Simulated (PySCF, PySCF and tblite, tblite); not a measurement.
# C6H12S: a path driven as ring inversion, and NMR exchange, part 2 of 2

PySCF and tblite. Atoms count from 0.

## 13. Shieldings, saddle of leg 1: PBE0/pcSseg-1

What the job is given:

```
{"job": {"kind": "nmr", "xc": "PBE0", "basis": "pcSseg-1", "pop": false}, "charge": 0, "multiplicity": 1}
C     -0.580207    -1.197747     0.454753
C      0.638433    -1.095338    -0.462864
C      1.666951     0.002532    -0.119145
C      1.279804     1.276502     0.657434
S     -0.462205     1.787155     0.945515
C     -1.362852     1.027955    -0.438461
C     -1.762179    -0.399822    -0.095757
H     -0.881634    -2.242481     0.550836
H     -0.327594    -0.836526     1.452036
H      1.178586    -2.044181    -0.448082
H      0.285389    -0.958939    -1.487541
H      2.461401    -0.463552     0.468210
H      2.122484     0.316195    -1.061418
H      1.749099     2.135424     0.175270
H      1.665357     1.219854     1.675824
H     -2.239739     1.653248    -0.604078
H     -0.720711     1.083878    -1.314783
H     -2.560174    -0.380843     0.648715
H     -2.150207    -0.883313    -0.996465
```

Output:

```text
coarse grid: 15584 points
cycle   1  E = -633.4789221887  dE =  6.836e-01  |g| = 3.562e-01  |ddm| = 3.833e+00
cycle   2  E = -633.4762986272  dE =  2.624e-03  |g| = 3.920e-01  |ddm| = 7.664e-01
cycle   3  E = -633.5157326975  dE = -3.943e-02  |g| = 5.187e-02  |ddm| = 4.068e-01
cycle   4  E = -633.5163401948  dE = -6.075e-04  |g| = 1.702e-02  |ddm| = 9.727e-02
cycle   5  E = -633.5164042387  dE = -6.404e-05  |g| = 5.986e-03  |ddm| = 2.807e-02
cycle   6  E = -633.5164122185  dE = -7.980e-06  |g| = 1.217e-03  |ddm| = 6.589e-03
final grid: 143464 points
cycle   7  E = -633.5640874892  dE = -6.255e-05  |g| = 9.789e-03  |ddm| = 4.151e-02
cycle   8  E = -633.5640707888  dE =  1.670e-05  |g| = 1.273e-02  |ddm| = 1.998e-02
cycle   9  E = -633.5641118393  dE = -4.105e-05  |g| = 8.285e-04  |ddm| = 1.256e-02
cycle  10  E = -633.5641120081  dE = -1.688e-07  |g| = 1.791e-04  |ddm| = 1.354e-03
cycle  11  E = -633.5641120145  dE = -6.355e-09  |g| = 8.414e-05  |ddm| = 2.256e-04
cycle  12  E = -633.5641120162  dE = -1.753e-09  |g| = 8.965e-06  |ddm| = 8.887e-05
cycle  13  E = -633.5641120162  dE = -1.819e-11  |g| = 2.731e-06  |ddm| = 1.335e-05
converged SCF energy = -633.5641120162

GIAO shielding tensors (ppm)
atom      isotropic    diamagn.    paramagn.     s11        s22        s33       span
  0 C      162.623     246.755     -84.131    155.726    159.436    172.708     16.982
  1 C      161.030     246.025     -84.995    142.075    164.593    176.423     34.348
  2 C      163.516     242.964     -79.448    138.975    172.236    179.337     40.362
  3 C      156.481     245.339     -88.858    123.150    167.185    179.107     55.957
  4 S      546.907    1055.150    -508.243    381.732    529.043    729.944    348.212
  5 C      153.377     249.766     -96.389    135.623    152.161    172.347     36.724
  6 C      151.491     246.294     -94.803    139.206    156.747    158.521     19.315
  7 H       30.126      29.891       0.235     24.507     28.345     37.525     13.017
  8 H       29.236      30.153      -0.917     25.624     29.001     33.084      7.460
  9 H       29.811      29.999      -0.188     23.794     28.810     36.831     13.038
 10 H       30.320      31.239      -0.919     26.851     28.976     35.134      8.283
 11 H       29.657      29.074       0.583     23.154     29.136     36.680     13.526
 12 H       29.746      29.351       0.395     24.079     28.729     36.430     12.351
 13 H       28.349      28.714      -0.365     20.798     28.491     35.759     14.962
 14 H       29.065      29.309      -0.245     22.785     28.024     36.385     13.599
 15 H       29.121      29.566      -0.445     22.705     27.649     37.010     14.305
 16 H       29.006      31.079      -2.073     25.588     26.975     34.457      8.869
 17 H       30.090      29.769       0.321     25.245     27.788     37.236     11.991
 18 H       30.196      29.983       0.213     25.355     27.735     37.497     12.142
```

Run time: 22 s. Hardware: 1 thread of Arm Neoverse V2, shared host; peak memory 0.86 GiB.

Key values: HOMO -6.05 eV, LUMO 0.97 eV; dipole 1.94 D.

## 14. Single-point energy, minimum 1: PBE0/pcSseg-1

What the job is given:

```
{"job": {"kind": "sp", "xc": "PBE0", "basis": "pcSseg-1", "pop": false}, "charge": 0, "multiplicity": 1}
C     -0.629478    -1.165323     0.475029
C      0.771432    -1.249207    -0.129263
C      1.421993     0.102565    -0.428583
C      1.338597     1.104018     0.709327
S     -0.343307     1.760984     1.078694
C     -1.328335     1.177557    -0.336203
C     -1.624408    -0.326966    -0.326736
H     -1.024684    -2.180598     0.557869
H     -0.568592    -0.758126     1.485440
H      1.405433    -1.800577     0.569733
H      0.732641    -1.821974    -1.059308
H      2.483757    -0.064057    -0.634928
H      0.993055     0.532287    -1.334362
H      1.955958     1.975284     0.485082
H      1.686563     0.658904     1.641742
H     -2.251489     1.751806    -0.260437
H     -0.815461     1.494749    -1.242552
H     -2.612546    -0.484629     0.110330
H     -1.657544    -0.682908    -1.359205
```

Output:

```text
coarse grid: 15584 points
cycle   1  E = -633.4895517774  dE =  6.960e-01  |g| = 3.602e-01  |ddm| = 3.847e+00
cycle   2  E = -633.4860388825  dE =  3.513e-03  |g| = 4.006e-01  |ddm| = 7.697e-01
cycle   3  E = -633.5271051198  dE = -4.107e-02  |g| = 5.270e-02  |ddm| = 4.075e-01
cycle   4  E = -633.5277322413  dE = -6.271e-04  |g| = 1.707e-02  |ddm| = 9.630e-02
cycle   5  E = -633.5277962639  dE = -6.402e-05  |g| = 6.083e-03  |ddm| = 2.777e-02
cycle   6  E = -633.5278044874  dE = -8.224e-06  |g| = 1.242e-03  |ddm| = 6.606e-03
final grid: 143464 points
cycle   7  E = -633.5749527298  dE = -5.983e-05  |g| = 9.686e-03  |ddm| = 3.649e-02
cycle   8  E = -633.5749359149  dE =  1.681e-05  |g| = 1.267e-02  |ddm| = 1.964e-02
cycle   9  E = -633.5749764336  dE = -4.052e-05  |g| = 8.136e-04  |ddm| = 1.237e-02
cycle  10  E = -633.5749765949  dE = -1.614e-07  |g| = 1.758e-04  |ddm| = 1.270e-03
cycle  11  E = -633.5749766012  dE = -6.249e-09  |g| = 8.033e-05  |ddm| = 2.250e-04
cycle  12  E = -633.5749766028  dE = -1.609e-09  |g| = 9.719e-06  |ddm| = 8.769e-05
cycle  13  E = -633.5749766028  dE = -2.046e-11  |g| = 3.232e-06  |ddm| = 1.664e-05
converged SCF energy = -633.5749766028
```

Run time: 10 s. Hardware: 1 thread of Arm Neoverse V2, shared host; peak memory 0.68 GiB.

This run: HOMO -6.07 eV, LUMO 1.19 eV; dipole 1.95 D.

**Single-point energy, saddle of leg 2: PBE0/pcSseg-1**

What the job is given:

```
{"job": {"kind": "sp", "xc": "PBE0", "basis": "pcSseg-1", "pop": false}, "charge": 0, "multiplicity": 1}
C     -0.636789    -1.091162     0.483804
C      0.790334    -1.307718    -0.019649
C      1.470971    -0.011682    -0.457882
C      1.407354     1.056486     0.615924
S     -0.121432     2.079225     0.659060
C     -1.528110     1.224861    -0.182831
C     -1.460872    -0.265257    -0.504582
H     -1.102954    -2.067118     0.632180
H     -0.623708    -0.587915     1.451704
H      1.380910    -1.772163     0.773513
H      0.773042    -1.998499    -0.866169
H      2.522045    -0.224109    -0.671916
H      1.026237     0.369905    -1.378078
H      2.190572     1.800935     0.469274
H      1.527831     0.616894     1.607000
H     -2.349252     1.417882     0.508878
H     -1.709162     1.797262    -1.093656
H     -2.492674    -0.625200    -0.515788
H     -1.064342    -0.412626    -1.510786
```

Output:

```text
coarse grid: 15584 points
cycle   1  E = -633.4827161304  dE =  6.769e-01  |g| = 3.534e-01  |ddm| = 3.818e+00
cycle   2  E = -633.4816632480  dE =  1.053e-03  |g| = 3.828e-01  |ddm| = 7.497e-01
cycle   3  E = -633.5190950632  dE = -3.743e-02  |g| = 5.197e-02  |ddm| = 3.813e-01
cycle   4  E = -633.5197143060  dE = -6.192e-04  |g| = 1.652e-02  |ddm| = 9.052e-02
cycle   5  E = -633.5197736936  dE = -5.939e-05  |g| = 5.767e-03  |ddm| = 2.600e-02
cycle   6  E = -633.5197808896  dE = -7.196e-06  |g| = 1.264e-03  |ddm| = 5.814e-03
final grid: 143464 points
cycle   7  E = -633.5674642587  dE = -7.086e-05  |g| = 9.823e-03  |ddm| = 4.187e-02
cycle   8  E = -633.5674480749  dE =  1.618e-05  |g| = 1.266e-02  |ddm| = 1.954e-02
cycle   9  E = -633.5674887650  dE = -4.069e-05  |g| = 8.268e-04  |ddm| = 1.204e-02
cycle  10  E = -633.5674889286  dE = -1.636e-07  |g| = 1.813e-04  |ddm| = 1.252e-03
cycle  11  E = -633.5674889351  dE = -6.478e-09  |g| = 8.497e-05  |ddm| = 2.322e-04
cycle  12  E = -633.5674889368  dE = -1.774e-09  |g| = 9.753e-06  |ddm| = 8.225e-05
cycle  13  E = -633.5674889369  dE = -2.137e-11  |g| = 2.779e-06  |ddm| = 1.469e-05
converged SCF energy = -633.5674889369
```

Wall time 11 s (1 thread of Arm Neoverse V2, shared host); peak memory 0.64 GiB.

In short: HOMO -5.98 eV, LUMO 0.99 eV; dipole 2.14 D.

## 15. Single-point energy, minimum 2: PBE0/pcSseg-1

What the job is given:

```
{"job": {"kind": "sp", "xc": "PBE0", "basis": "pcSseg-1", "pop": false}, "charge": 0, "multiplicity": 1}
C     -0.668444    -1.134117     0.377052
C      0.803174    -1.337120     0.002065
C      1.574641    -0.073253    -0.389657
C      1.272838     1.149282     0.469888
S      0.004082     2.219505    -0.284730
C     -1.508605     1.240926    -0.020002
C     -1.453643    -0.189880    -0.539244
H     -1.143953    -2.117507     0.367716
H     -0.738597    -0.764606     1.402795
H      1.299897    -1.809031     0.853593
H      0.864105    -2.035984    -0.835489
H      2.642380    -0.298461    -0.329138
H      1.363302     0.184484    -1.429369
H      2.146243     1.797025     0.540940
H      0.951726     0.885668     1.476267
H     -1.732234     1.257854     1.048373
H     -2.276014     1.809639    -0.545441
H     -2.486022    -0.543537    -0.607347
H     -1.037903    -0.202557    -1.547474
```

Output:

```text
coarse grid: 15584 points
cycle   1  E = -633.4902315984  dE =  6.890e-01  |g| = 3.607e-01  |ddm| = 3.820e+00
cycle   2  E = -633.4870047741  dE =  3.227e-03  |g| = 3.992e-01  |ddm| = 7.649e-01
cycle   3  E = -633.5278648815  dE = -4.086e-02  |g| = 5.236e-02  |ddm| = 4.013e-01
cycle   4  E = -633.5284871096  dE = -6.222e-04  |g| = 1.769e-02  |ddm| = 9.135e-02
cycle   5  E = -633.5285559135  dE = -6.880e-05  |g| = 6.100e-03  |ddm| = 2.695e-02
cycle   6  E = -633.5285641229  dE = -8.209e-06  |g| = 1.238e-03  |ddm| = 6.290e-03
final grid: 143464 points
cycle   7  E = -633.5767089056  dE = -7.813e-05  |g| = 1.018e-02  |ddm| = 4.013e-02
cycle   8  E = -633.5766917343  dE =  1.717e-05  |g| = 1.310e-02  |ddm| = 2.041e-02
cycle   9  E = -633.5767351800  dE = -4.345e-05  |g| = 9.603e-04  |ddm| = 1.260e-02
cycle  10  E = -633.5767354015  dE = -2.215e-07  |g| = 2.120e-04  |ddm| = 1.416e-03
cycle  11  E = -633.5767354107  dE = -9.216e-09  |g| = 9.445e-05  |ddm| = 2.641e-04
cycle  12  E = -633.5767354129  dE = -2.191e-09  |g| = 1.097e-05  |ddm| = 9.184e-05
cycle  13  E = -633.5767354129  dE = -3.092e-11  |g| = 3.394e-06  |ddm| = 1.655e-05
converged SCF energy = -633.5767354129
```

It took 11 s on 1 thread of Arm Neoverse V2, shared host; peak memory 0.67 GiB.

In short: HOMO -6.16 eV, LUMO 1.20 eV; dipole 1.92 D.

Single-point energy, saddle of leg 3: PBE0/pcSseg-1:

What the job is given:

```
{"job": {"kind": "sp", "xc": "PBE0", "basis": "pcSseg-1", "pop": false}, "charge": 0, "multiplicity": 1}
C     -0.766634    -1.278325     0.159002
C      0.775731    -1.258319     0.250477
C      1.518936    -0.096087    -0.409153
C      1.359190     1.237649     0.312365
S     -0.010412     2.251549    -0.320536
C     -1.418782     1.201319     0.146230
C     -1.456412    -0.135282    -0.586607
H     -1.067004    -2.206090    -0.332759
H     -1.182295    -1.311558     1.169143
H      1.069759    -1.283188     1.302709
H      1.156111    -2.176835    -0.201675
H      2.581994    -0.353770    -0.406894
H      1.219341     0.014877    -1.452000
H      2.238460     1.863974     0.163239
H      1.206200     1.097570     1.383288
H     -1.391123     1.063973     1.228030
H     -2.290034     1.804599    -0.107969
H     -2.505062    -0.420842    -0.710244
H     -1.037964    -0.015214    -1.586646
```

Output:

```text
coarse grid: 15584 points
cycle   1  E = -633.4885063250  dE =  6.868e-01  |g| = 3.589e-01  |ddm| = 3.829e+00
cycle   2  E = -633.4855748544  dE =  2.931e-03  |g| = 3.958e-01  |ddm| = 7.609e-01
cycle   3  E = -633.5258004618  dE = -4.023e-02  |g| = 5.271e-02  |ddm| = 3.972e-01
cycle   4  E = -633.5264317696  dE = -6.313e-04  |g| = 1.791e-02  |ddm| = 9.198e-02
cycle   5  E = -633.5265024235  dE = -7.065e-05  |g| = 6.069e-03  |ddm| = 2.699e-02
cycle   6  E = -633.5265105228  dE = -8.099e-06  |g| = 1.233e-03  |ddm| = 6.287e-03
final grid: 143464 points
cycle   7  E = -633.5743393035  dE = -6.164e-05  |g| = 1.000e-02  |ddm| = 3.835e-02
cycle   8  E = -633.5743219119  dE =  1.739e-05  |g| = 1.299e-02  |ddm| = 2.007e-02
cycle   9  E = -633.5743646399  dE = -4.273e-05  |g| = 8.972e-04  |ddm| = 1.243e-02
cycle  10  E = -633.5743648335  dE = -1.935e-07  |g| = 2.053e-04  |ddm| = 1.305e-03
cycle  11  E = -633.5743648423  dE = -8.873e-09  |g| = 8.330e-05  |ddm| = 2.376e-04
cycle  12  E = -633.5743648440  dE = -1.700e-09  |g| = 9.471e-06  |ddm| = 8.378e-05
cycle  13  E = -633.5743648441  dE = -2.160e-11  |g| = 2.865e-06  |ddm| = 1.465e-05
converged SCF energy = -633.5743648441
```

Wall time 10 s (1 thread of Arm Neoverse V2, shared host); peak memory 0.64 GiB.

This run: HOMO -6.16 eV, LUMO 1.20 eV; dipole 1.91 D.

## 16. Single-point energy, minimum 3: PBE0/pcSseg-1

What the job is given:

```
{"job": {"kind": "sp", "xc": "PBE0", "basis": "pcSseg-1", "pop": false}, "charge": 0, "multiplicity": 1}
C     -0.769428    -1.359166    -0.091871
C      0.642859    -1.112029     0.448852
C      1.496563    -0.137058    -0.368635
C      1.442989     1.291242     0.157640
S     -0.058550     2.223429    -0.281146
C     -1.373312     1.108750     0.313205
C     -1.527248    -0.119706    -0.576359
H     -0.713551    -2.060884    -0.927352
H     -1.347053    -1.843927     0.699241
H      0.583869    -0.747077     1.476962
H      1.148486    -2.079367     0.490996
H      2.541315    -0.455640    -0.317651
H      1.200997    -0.157185    -1.418277
H      2.248081     1.888184    -0.271204
H      1.537899     1.307417     1.245021
H     -1.169290     0.852107     1.351417
H     -2.269743     1.727103     0.276319
H     -2.586345    -0.379787    -0.647519
H     -1.198389     0.148152    -1.582449
```

Output:

```text
coarse grid: 15584 points
cycle   1  E = -633.4908513471  dE =  6.896e-01  |g| = 3.607e-01  |ddm| = 3.820e+00
cycle   2  E = -633.4876001747  dE =  3.251e-03  |g| = 3.994e-01  |ddm| = 7.651e-01
cycle   3  E = -633.5285008681  dE = -4.090e-02  |g| = 5.232e-02  |ddm| = 4.014e-01
cycle   4  E = -633.5291221549  dE = -6.213e-04  |g| = 1.771e-02  |ddm| = 9.136e-02
cycle   5  E = -633.5291911437  dE = -6.899e-05  |g| = 6.096e-03  |ddm| = 2.697e-02
cycle   6  E = -633.5291993376  dE = -8.194e-06  |g| = 1.239e-03  |ddm| = 6.283e-03
final grid: 143464 points
cycle   7  E = -633.5767009237  dE = -7.061e-05  |g| = 1.020e-02  |ddm| = 3.974e-02
cycle   8  E = -633.5766830193  dE =  1.790e-05  |g| = 1.322e-02  |ddm| = 2.052e-02
cycle   9  E = -633.5767273277  dE = -4.431e-05  |g| = 9.066e-04  |ddm| = 1.266e-02
cycle  10  E = -633.5767275253  dE = -1.976e-07  |g| = 2.111e-04  |ddm| = 1.344e-03
cycle  11  E = -633.5767275346  dE = -9.292e-09  |g| = 8.923e-05  |ddm| = 2.552e-04
cycle  12  E = -633.5767275365  dE = -1.948e-09  |g| = 1.025e-05  |ddm| = 8.664e-05
cycle  13  E = -633.5767275365  dE = -2.683e-11  |g| = 3.118e-06  |ddm| = 1.543e-05
converged SCF energy = -633.5767275365
```

Wall time 10 s (1 thread of Arm Neoverse V2, shared host); peak memory 0.64 GiB.

Key values: HOMO -6.16 eV, LUMO 1.20 eV; dipole 1.92 D.

## 17. Kinetics and line shapes

What the job is given:

```
{"job": {"smiles": "C1CCCSCC1", "charge": 0, "mult": 1, "motion": "ring", "what": "7-membered ring", "atoms": [0, 1, 2, 3, 4, 5, 6], "ring": [0, 1, 2, 3, 4, 5, 6], "study": "path", "level": {"kind": "nmr", "xc": "PBE0", "basis": "pcSseg-1"}, "fields": [80, 800, 900], "first": 2, "seed": 495, "kind": "path"}, "charge": 0, "multiplicity": 1}
C     -0.573493    -1.282884     0.285429
C      0.722306    -1.036030    -0.497468
C      1.707510    -0.124665     0.237878
C      1.301699     1.339906     0.292358
S     -0.281747     1.655544     1.137508
C     -1.420315     1.098052    -0.170496
C     -1.748138    -0.390770    -0.119191
H     -0.888317    -2.319869     0.150092
H     -0.376224    -1.141355     1.349556
H      1.222670    -1.993487    -0.658421
H      0.495359    -0.621829    -1.482177
H      1.839630    -0.495000     1.256873
H      2.679362    -0.175815    -0.262370
H      1.220332     1.765759    -0.709223
H      2.038541     1.911262     0.856991
H     -2.326488     1.691060    -0.049478
H     -0.953159     1.372690    -1.116022
H     -2.555719    -0.555660     0.596972
H     -2.113612    -0.687658    -1.106273
```

Output:

```text
stationary points (kcal/mol above the start)
  n  kind          group   xTB      DFT    lowest mode
  0  minimum      C1       0.00     0.00     135.2
  1  saddle       C1       8.99    10.06    -211.9
  2  intermediate C1       2.57     3.09      36.4
  3  saddle       C1       6.60     7.95    -145.9
  4  intermediate C1       1.31     2.15     129.7
  5  saddle       Cs       2.78     3.72    -111.4
  6  intermediate C1       1.31     2.16     131.2
  7  minimum      C1       0.00     0.00     134.0

GFN2-xTB energies: T/K, barrier G, reaction G (kcal/mol), k forward, k back (1/s)
 150.00     8.94    -0.00      0.291      0.287
 200.00     8.99    -0.00        616        610
 250.00     9.07    -0.00   6.09e+04   6.03e+04
 298.15     9.16    -0.01   1.18e+06   1.17e+06
 350.00     9.28    -0.01   1.14e+07   1.13e+07
 400.00     9.41    -0.01   5.75e+07   5.71e+07
 500.00     9.71    -0.01   5.45e+08   5.41e+08

PBE0/pcSseg-1 + D3(BJ) energies: T/K, barrier G, reaction G (kcal/mol), k forward, k back (1/s)
 150.00    10.02    -0.00    0.00787    0.00777
 200.00    10.07    -0.00       41.1       40.6
 250.00    10.15    -0.01   6.95e+03   6.88e+03
 298.15    10.24    -0.01    1.9e+05   1.88e+05
 350.00    10.35    -0.01   2.39e+06   2.36e+06
 400.00    10.48    -0.01   1.46e+07   1.45e+07
 500.00    10.78    -0.01    1.8e+08   1.79e+08
```

Barriers by level (kcal/mol; entropies in cal/(mol K)). Zero-point and thermal terms come from xTB in every row. ΔG‡ leaves symmetry out; the rate counts one path and all 3 saddles; effective ΔG‡, where given, is the barrier that would give that rate by Eyring's equation alone:

| level | ΔE‡ | with zero-point | ΔH‡ | ΔS‡ | ΔG‡ (298 K) | ΔE of reaction | k at 298 K (1/s) | effective ΔG‡ |
| --- | --- | --- | --- | --- | --- | --- | --- | --- |
| GFN2-xTB | 8.99 | 8.94 | 8.62 | -1.8 | 9.16 | 0.00 | 1.2e+06 | 9.17 |
| PBE0/pcSseg-1 + D3(BJ) | 10.06 | 10.01 | 9.69 | -1.8 | 10.24 | 0.00 | 1.9e+05 | 10.25 |

Sites that the driver pairs across this motion, and where their lines would merge (no couplings; faster rotations or exchange between molecules can average them sooner):

| nucleus | sites: shielding (ppm) | proton frequency (MHz) | spread (Hz) | coalescence (K) | lines at 298 K |
| --- | --- | --- | --- | --- | --- |
| ¹H | H9: 29.82; H10: 30.76 | 900 | 839 | 235 | 1 |
| ¹H | H15: 28.63; H16: 29.40 | 900 | 693 | 233 | 1 |
| ¹H | H13: 29.60; H14: 28.84 | 900 | 689 | 233 | 1 |
| ¹H | H11: 30.25; H12: 29.70 | 900 | 496 | 230 | 1 |
| ¹H | H7: 29.94; H8: 29.41 | 900 | 479 | 229 | 1 |
| ¹H | H17: 29.98; H18: 30.06 | 900 | 76 | 212 | 1 |

## 18. Results

This closing draws on all 2 parts.

| quantity | value |
| --- | --- |
| barrier (PBE0/pcSseg-1 + D3(BJ)) | ΔE‡ 10.1, ΔG‡(298 K) 10.2 kcal/mol |
| barrier (GFN2-xTB) | ΔE‡ 9.0 kcal/mol |
| rate at 298 K | 1.9e+05 s⁻¹ |
| end of the path | the start, renumbered or mirrored |
| coalescence of ¹H H9 | 235 K at 900 MHz |

**Reading.** DFT puts the top 10.1 kcal/mol above the start (xTB: 9.0); the rate from the DFT barrier is 1.9e+05 s⁻¹ at 298 K. An error of 1.4 kcal/mol changes that rate tenfold. The ¹H lines of H9 and its partners, 839 Hz apart at 900 MHz, merge at 235 K, so by this path alone the exchange at 298 K is fast for them; other paths were not followed. Low legs of the path were not refined.
